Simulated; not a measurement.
**SnPb3: a trial structure relaxed**

Aim: relax SnPb3 from this start, TiAl3 (D0_22) type (I4/mmm, No. 139), and see where it ends.

Program: an electronic-structure code. Level of theory: DFT PBE, scalar-relativistic, plane waves, PAW. These are calculated values, not measurements.

## Step 1: The structure to begin with

It takes space group I4/mmm (No. 139, tetragonal). Conventional cell: a = 4.784 Å, b = 4.784 Å, c = 10.686 Å, α = 90.00°, β = 90.00°, γ = 90.00°. Sn (site symmetry 4/mmm) has 12 Pb at 3.38 to 3.59 Å as nearest neighbours. Around Pb (site symmetry 4/mmm) lie 4 Sn at 3.38 Å and 8 Pb at 3.59 Å. Pb (site symmetry -4m2) is surrounded by 8 Pb at 3.38 to 3.59 Å and 4 Sn at 3.59 Å.

Structure file:

```
Sn Pb
1.0
    -2.39186    2.39186    5.34285
     2.39186   -2.39186    5.34285
     2.39186    2.39186   -5.34285
Sn Pb
1 3
Direct
  0.00000 0.00000 0.00000
  0.50000 0.50000 0.00000
  0.25000 0.75000 0.50000
  0.75000 0.25000 0.50000
```

## Step 2: A first look at the start

input.yaml reads:

```yaml
crystal:
  lattice:
    - [-2.3918554952, 2.3918554952, 5.3428460411]
    - [2.3918554952, -2.3918554952, 5.3428460411]
    - [2.3918554952, 2.3918554952, -5.3428460411]
  atoms:
    - { symbol: Sn, position: [0.0, 0.0, 0.0] }
    - { symbol: Pb, position: [0.5, 0.5, 0.0] }
    - { symbol: Pb, position: [0.25, 0.75, 0.5] }
    - { symbol: Pb, position: [0.75, 0.25, 0.5] }
basis:
  ecutwfc: 420
kpoints:
  mp_grid: { grid: [6, 6, 6] }
hamiltonian:
  xc: pbe
scf:
  occupations: { method: gaussian, width: 0.1 }
  lower_state_search: "off"
output:
  forces: true
  stress: true
  eigenvalues: true
```

On the command line:

```
dft run input.yaml --threads 1 --pin off --max-ram 2560MiB --backend cpu --events-out ev --progress --plain --runs-dir out
```

What it wrote (excerpt; [...] marks lines left out):

```text
Warning: RAYON_NUM_THREADS=1 ignored (pool sized by the plan → 1); use --threads N
[...]
Pseudopotentials: kind: paw
Pseudopotential: Sn, paw, valence charge 14, recommended cutoff 420 eV (normal), Sn.paw
Pseudopotential: Pb, paw, valence charge 14, recommended cutoff 420 eV (normal), Pb.paw
Functional definition: PBE
[...]
Crystal: 4 atoms, lattice volume = 122.265 Å³
Basis set: ecut = 420 eV, 2393 PW (Γ), exchange–correlation on 90×90×90 points (8 copies of the dense FFT grid, shifted against one another)
Bands: 34, of which v1, the nominal top of the filled ones, is band 28 counted from 1 (27 counted from 0)
Symmetry: 16 space group operations
Space group: I4/mmm (ITA 139), of the structure as read, at distance tolerance 5.0e-5 Å
[...]
SCF converged after 7 iterations
Free energy (F): -41743.304367 eV
[...]
E sigma→0 (E₀):  -41743.297386 eV
Entropy (-TS):   -0.013962 eV (-3.490 meV/atom)
Fermi energy:    10.569205 eV
[...]
--- Forces (eV/Å), atoms counted from 1 ---
  atom   1  Sn     0.00000000    -0.00000000    -0.00000000
  atom   2  Pb     0.00000000    -0.00000000     0.00000000
  atom   3  Pb    -0.00000000     0.00000000    -0.00000000
  atom   4  Pb     0.00000000     0.00000000     0.00000000
[...]
--- Stress (GPa, compression-positive) ---
        1.024259      -0.000000       0.000000
       -0.000000       1.024259      -0.000000
        0.000000      -0.000000       0.549919
  P = ⅓ Tr σ = 0.8661 GPa (8.661 kbar)
--- Band table (eV; the first three rows and the last of 30) ---
[...]
```

Run time: 3.9 s. Hardware: 1 thread of Intel Xeon 6975P-C (Granite Rapids), shared host; peak memory 0.5 GiB.

From the probe: pressure 0.9 GPa, largest force 0.00 eV/Å, gap on this mesh none (metal). The gap decides the next run's mesh: 14×14×14 points.

[end of part 1 of 3]
